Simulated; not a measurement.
# Al2H4SO: geometry optimisation

Aim: relax Al2H4SO at this level.

Method: RKS r2SCAN-D4/def2-TZVP; program: unnamed code.

**1. Starting geometry**

SMILES `[AlH2][O][AlH][SH]`, 8 atoms, charge 0, spin multiplicity 1.

Atoms are counted from 1 here; the program's logs count them from 0.

Bond lengths: Al1–O2 1.717 Å, Al1–H5 1.598 Å, Al1–H6 1.598 Å, O2–Al3 1.713 Å, Al3–S4 2.198 Å, Al3–H7 1.588 Å, S4–H8 1.364 Å. Angles: O2–Al1–H5 117.9°, O2–Al1–H6 118.0°, H5–Al1–H6 124.1°, Al1–O2–Al3 176.0°, O2–Al3–S4 119.7°, O2–Al3–H7 121.3°, S4–Al3–H7 119.0°, Al3–S4–H8 93.3°.

Coordinates:

```
Al   -0.6725    1.5241   -1.1539
O    -0.2320    0.3626    0.0318
Al    0.1577   -0.7239    1.2970
S     1.3465   -2.5204    0.8611
H     0.2974    2.7750   -1.3731
H    -2.0160    1.2766   -1.9821
H    -0.3140   -0.4566    2.7894
H     1.4331   -2.2373   -0.4702
```

**2. Relaxation**

input.yaml

```yaml
crystal:
  periodic: [false, false, false]
  atoms:
    - { symbol: Al, position_ang: [-0.67254, 1.524126, -1.153937] }
    - { symbol: O, position_ang: [-0.232, 0.362556, 0.031769] }
    - { symbol: Al, position_ang: [0.157659, -0.723863, 1.297026] }
    - { symbol: S, position_ang: [1.346486, -2.520441, 0.861125] }
    - { symbol: H, position_ang: [0.297414, 2.774989, -1.373055] }
    - { symbol: H, position_ang: [-2.016045, 1.276574, -1.982087] }
    - { symbol: H, position_ang: [-0.314007, -0.456622, 2.789398] }
    - { symbol: H, position_ang: [1.433052, -2.237309, -0.47023] }
basis:
  gaussian: { orbitals: def2-TZVP }
hamiltonian:
  xc: r2scan
  dispersion: d4
output:
  forces: true
relax:
  f_tol: 0.003
  max_steps: 120
```

Command:

```bash
> dft run input.yaml --threads 1 --pin off --max-ram 2560MiB --backend cpu --events-out ev --progress --plain --runs-dir out
```

Output:

```text
Warning: RAYON_NUM_THREADS=1 ignored (pool sized by the plan → 1); use --threads N
The last accepted step is kept in <dir> (removed where the run ends without a failure and the disk answers)
Engine: dft, x86_64-unknown-linux-gnu
Functional definition: r2SCAN
  parameter k0 = 0.174
  parameter k1 = 0.065
  parameter a1 = 4.9479
  exchange = r2scan_x(k0 = k0, k1 = k1, a1 = a1)
  correlation = r2scan_c
1106 factors; their error is unknown
mean field evaluation 1: about -26135.0950 eV, gradient 7.0e1 eV
mean field evaluation 2: about -26061.2796 eV, gradient 1.7e2 eV
mean field evaluation 4: about -26143.1643 eV, gradient 1.5e1 eV
mean field evaluation 8: about -26143.7188 eV, gradient 2.7e-1 eV
mean field evaluation 16: about -26143.7079 eV, gradient 3.8e-5 eV
mean field -26143.70785094 eV, -960.7635426802 hartree, gradient 1.3e-5 eV, S^2 0.000000; 0 other end points of the search recorded, 0 dependent functions left out
the calculation of the forces begins
reference -26143.70786670 eV, -960.7635432596 hartree; 27, 27 occupied and 139, 139 virtual orbitals, 1106 factors
relax step   1: F+E_penalty+E_count = -26143.74753556 eV  Δ(F+E_penalty+E_count) = +0.000e0 eV  max|allowed force component| = 5.234e-1 eV/Å  Δτ_max = 0.0000 Å  (29 SCF iters, accepted)
these checks for a lower state are left out or cut short: starts, cluster_reference, orbital_swaps, neighbouring_geometries, increment
1106 factors; their error is unknown
mean field -26143.74022588 eV, -960.7647324375 hartree, gradient 1.7e-5 eV, S^2 0.000000; 0 other end points of the search recorded, 0 dependent functions left out
the calculation of the forces begins
reference -26143.74024157 eV, -960.7647330142 hartree; 27, 27 occupied and 139, 139 virtual orbitals, 1106 factors
relax step   2: F+E_penalty+E_count = -26143.78015352 eV  Δ(F+E_penalty+E_count) = -3.262e-2 eV  max|allowed force component| = 3.175e-1 eV/Å  Δτ_max = 0.0433 Å  (31 SCF iters, accepted)
these checks for a lower state are left out or cut short: starts, cluster_reference, orbital_swaps, neighbouring_geometries, increment
1106 factors; their error is unknown
mean field evaluation 32: about -26143.7481 eV, gradient 1.6e-5 eV
mean field -26143.74809019 eV, -960.7650214455 hartree, gradient 1.6e-5 eV, S^2 0.000000; 0 other end points of the search recorded, 0 dependent functions left out
the calculation of the forces begins
reference -26143.74810586 eV, -960.7650220215 hartree; 27, 27 occupied and 139, 139 virtual orbitals, 1106 factors
relax step   3: F+E_penalty+E_count = -26143.78821731 eV  Δ(F+E_penalty+E_count) = -8.064e-3 eV  max|allowed force component| = 7.069e-2 eV/Å  Δτ_max = 0.0287 Å  (31 SCF iters, accepted)
these checks for a lower state are left out or cut short: starts, cluster_reference, orbital_swaps, neighbouring_geometries, increment
1106 factors; their error is unknown
mean field -26143.74647196 eV, -960.7649619766 hartree, gradient 1.7e-5 eV, S^2 0.000000; 0 other end points of the search recorded, 0 dependent functions left out
the calculation of the forces begins
reference -26143.74648759 eV, -960.7649625511 hartree; 27, 27 occupied and 139, 139 virtual orbitals, 1106 factors
relax step   4: F+E_penalty+E_count = -26143.78656589 eV  Δ(F+E_penalty+E_count) = +1.651e-3 eV  max|allowed force component| = 1.651e-1 eV/Å  Δτ_max = 0.0518 Å  (31 SCF iters, rejected (line search))
these checks for a lower state are left out or cut short: starts, cluster_reference, orbital_swaps, neighbouring_geometries, increment
1106 factors; their error is unknown
mean field -26143.74920495 eV, -960.7650624121 hartree, gradient 1.8e-5 eV, S^2 0.000000; 0 other end points of the search recorded, 0 dependent functions left out
the calculation of the forces begins
reference -26143.74922062 eV, -960.7650629880 hartree; 27, 27 occupied and 139, 139 virtual orbitals, 1106 factors
relax step   5: F+E_penalty+E_count = -26143.78929630 eV  Δ(F+E_penalty+E_count) = -1.079e-3 eV  max|allowed force component| = 2.954e-2 eV/Å  Δτ_max = 0.0259 Å  (31 SCF iters, accepted)
these checks for a lower state are left out or cut short: starts, cluster_reference, orbital_swaps, neighbouring_geometries, increment
1106 factors; their error is unknown
mean field -26143.74931451 eV, -960.7650664383 hartree, gradient 1.6e-5 eV, S^2 0.000000; 0 other end points of the search recorded, 0 dependent functions left out
the calculation of the forces begins
reference -26143.74933016 eV, -960.7650670137 hartree; 27, 27 occupied and 139, 139 virtual orbitals, 1106 factors
relax step   6: F+E_penalty+E_count = -26143.78943184 eV  Δ(F+E_penalty+E_count) = -1.355e-4 eV  max|allowed force component| = 2.559e-2 eV/Å  Δτ_max = 0.0107 Å  (31 SCF iters, accepted)
these checks for a lower state are left out or cut short: starts, cluster_reference, orbital_swaps, neighbouring_geometries, increment
1106 factors; their error is unknown
mean field -26143.74935636 eV, -960.7650679765 hartree, gradient 8.6e-6 eV, S^2 0.000000; 0 other end points of the search recorded, 0 dependent functions left out
the calculation of the forces begins
reference -26143.74937202 eV, -960.7650685518 hartree; 27, 27 occupied and 139, 139 virtual orbitals, 1106 factors
relax step   7: F+E_penalty+E_count = -26143.78947772 eV  Δ(F+E_penalty+E_count) = -4.588e-5 eV  max|allowed force component| = 2.343e-3 eV/Å  Δτ_max = 0.0064 Å  (26 SCF iters, accepted)
these checks for a lower state are left out or cut short: starts, cluster_reference, orbital_swaps, neighbouring_geometries, increment
1106 factors; their error is unknown
mean field evaluation 64: about -26143.7494 eV, gradient 2.1e-5 eV
mean field -26143.74935911 eV, -960.7650680774 hartree, gradient 2.1e-5 eV, S^2 0.000000; 0 other end points of the search recorded, 0 dependent functions left out
the calculation of the forces begins
reference -26143.74937476 eV, -960.7650686527 hartree; 27, 27 occupied and 139, 139 virtual orbitals, 1106 factors
relax step   8: F+E_penalty+E_count = -26143.78947999 eV  Δ(F+E_penalty+E_count) = -2.268e-6 eV  max|allowed force component| = 2.265e-3 eV/Å  Δτ_max = 0.0016 Å  (23 SCF iters, accepted)
these checks for a lower state are left out or cut short: starts, cluster_reference, orbital_swaps, neighbouring_geometries, increment
1106 factors; their error is unknown
mean field -26143.74937030 eV, -960.7650684886 hartree, gradient 1.8e-5 eV, S^2 0.000000; 0 other end points of the search recorded, 0 dependent functions left out
the calculation of the forces begins
reference -26143.74938595 eV, -960.7650690639 hartree; 27, 27 occupied and 139, 139 virtual orbitals, 1106 factors
relax step   9: F+E_penalty+E_count = -26143.78948777 eV  Δ(F+E_penalty+E_count) = -7.778e-6 eV  max|allowed force component| = 3.013e-3 eV/Å  Δτ_max = 0.0107 Å  (25 SCF iters, accepted)
these checks for a lower state are left out or cut short: starts, cluster_reference, orbital_swaps, neighbouring_geometries, increment
1106 factors; their error is unknown
mean field -26143.74937573 eV, -960.7650686882 hartree, gradient 2.5e-5 eV, S^2 0.000000; 0 other end points of the search recorded, 0 dependent functions left out
the calculation of the forces begins
reference -26143.74939139 eV, -960.7650692637 hartree; 27, 27 occupied and 139, 139 virtual orbitals, 1106 factors
relax step  10: F+E_penalty+E_count = -26143.78949060 eV  Δ(F+E_penalty+E_count) = -2.834e-6 eV  max|allowed force component| = 3.360e-3 eV/Å  Δτ_max = 0.0070 Å  (24 SCF iters, accepted)
these checks for a lower state are left out or cut short: starts, cluster_reference, orbital_swaps, neighbouring_geometries, increment
1106 factors; their error is unknown
mean field -26143.74938102 eV, -960.7650688826 hartree, gradient 1.6e-5 eV, S^2 0.000000; 0 other end points of the search recorded, 0 dependent functions left out
the calculation of the forces begins
reference -26143.74939668 eV, -960.7650694581 hartree; 27, 27 occupied and 139, 139 virtual orbitals, 1106 factors
relax step  11: F+E_penalty+E_count = -26143.78949313 eV  Δ(F+E_penalty+E_count) = -2.531e-6 eV  max|allowed force component| = 3.783e-3 eV/Å  Δτ_max = 0.0040 Å  (24 SCF iters, accepted)
these checks for a lower state are left out or cut short: starts, cluster_reference, orbital_swaps, neighbouring_geometries, increment
1106 factors; their error is unknown
mean field -26143.74938274 eV, -960.7650689460 hartree, gradient 6.8e-6 eV, S^2 0.000000; 0 other end points of the search recorded, 0 dependent functions left out
the calculation of the forces begins
reference -26143.74939840 eV, -960.7650695215 hartree; 27, 27 occupied and 139, 139 virtual orbitals, 1106 factors
relax step  12: F+E_penalty+E_count = -26143.78949307 eV  Δ(F+E_penalty+E_count) = +6.312e-8 eV  max|allowed force component| = 2.453e-3 eV/Å  Δτ_max = 0.0034 Å  (25 SCF iters, rejected (line search))
these checks for a lower state are left out or cut short: starts, cluster_reference, orbital_swaps, neighbouring_geometries, increment
1106 factors; their error is unknown
mean field -26143.74938367 eV, -960.7650689802 hartree, gradient 1.9e-5 eV, S^2 0.000000; 0 other end points of the search recorded, 0 dependent functions left out
the calculation of the forces begins
reference -26143.74939933 eV, -960.7650695557 hartree; 27, 27 occupied and 139, 139 virtual orbitals, 1106 factors
relax step  13: F+E_penalty+E_count = -26143.78949513 eV  Δ(F+E_penalty+E_count) = -1.992e-6 eV  max|allowed force component| = 8.331e-4 eV/Å  Δτ_max = 0.0017 Å  (23 SCF iters, accepted)
1106 factors; their error is unknown
mean field evaluation 96: about -26143.7647 eV, gradient 9.6e-2 eV
mean field -26143.74938367 eV, -960.7650689802 hartree, gradient 1.9e-5 eV, S^2 0.000000; 1 other end points of the search recorded, 0 dependent functions left out
the calculation of the forces begins
reference -26143.74939933 eV, -960.7650695557 hartree; 27, 27 occupied and 139, 139 virtual orbitals, 1106 factors
Total energy: -26143.78951078 eV, -960.7665436243 hartree
Atom 0 at    -0.658444     1.494063    -1.133276 Å, force    -0.000178     0.000678    -0.000796 eV/Å
Atom 1 at    -0.232402     0.365904     0.044333 Å, force    -0.000236    -0.000355     0.000183 eV/Å
Atom 2 at     0.146637    -0.710063     1.278353 Å, force     0.000100    -0.000474    -0.000049 eV/Å
Atom 3 at     1.333140    -2.489579     0.839419 Å, force     0.000036     0.000207    -0.000029 eV/Å
Atom 4 at     0.319135     2.708191    -1.393040 Å, force    -0.000411    -0.000598     0.000035 eV/Å
Atom 5 at    -2.008888     1.274644    -1.924157 Å, force     0.000833     0.000123     0.000534 eV/Å
Atom 6 at    -0.337341    -0.463377     2.753841 Å, force    -0.000035     0.000179     0.000155 eV/Å
Atom 7 at     1.438183    -2.179774    -0.465465 Å, force    -0.000108     0.000239    -0.000033 eV/Å
Dipole moment:    -0.067110     0.163643    -0.145962 e Å
```

Run time: 1.7 min. Hardware: 1 thread of AMD EPYC 7B13 (Zen 3), shared host; peak memory 0.23 GiB.

The steps of the relaxation: (the energy doesn't fall at every step)

| step | energy from step 1 (eV) | largest force component (eV/Å) |
| --- | --- | --- |
| 1 | 0.0000 | 0.5234 |
| 2 | -0.0326 | 0.3175 |
| 3 | -0.0407 | 0.0707 |
| 4 | -0.0390 | 0.1651 |
| 5 | -0.0418 | 0.0295 |
| 6 | -0.0419 | 0.0256 |
| 7 | -0.0419 | 0.0023 |
| 8 | -0.0419 | 0.0023 |
| 9 | -0.0420 | 0.0030 |
| 10 | -0.0420 | 0.0034 |
| 11 | -0.0420 | 0.0038 |
| 12 | -0.0420 | 0.0025 |
| 13 | -0.0420 | 0.0008 |

Bond lengths before and after, largest changes first:

| bond | before (Å) | after (Å) | change (Å) |
| --- | --- | --- | --- |
| O2–Al3 | 1.713 | 1.681 | -0.032 |
| Al1–O2 | 1.717 | 1.686 | -0.032 |
| S4–H8 | 1.364 | 1.345 | -0.019 |
| Al1–H5 | 1.598 | 1.580 | -0.018 |
| Al1–H6 | 1.598 | 1.580 | -0.017 |
| Al3–H7 | 1.588 | 1.572 | -0.015 |
| Al3–S4 | 2.198 | 2.183 | -0.015 |

**3. Summary of results**

| quantity | value |
| --- | --- |
| energy gained | 0.0420 eV |
| root mean square move | 0.047 Å |
| dipole moment | 1.10 D |

Bond lengths: Al1–O2 1.686 Å, Al1–H5 1.580 Å, Al1–H6 1.580 Å, O2–Al3 1.681 Å, Al3–S4 2.183 Å, Al3–H7 1.572 Å, S4–H8 1.345 Å. Angles: O2–Al1–H5 118.2°, O2–Al1–H6 118.2°, H5–Al1–H6 123.6°, Al1–O2–Al3 176.9°, O2–Al3–S4 119.8°, O2–Al3–H7 121.3°, S4–Al3–H7 118.9°, Al3–S4–H8 92.9°. No frequencies were computed here.
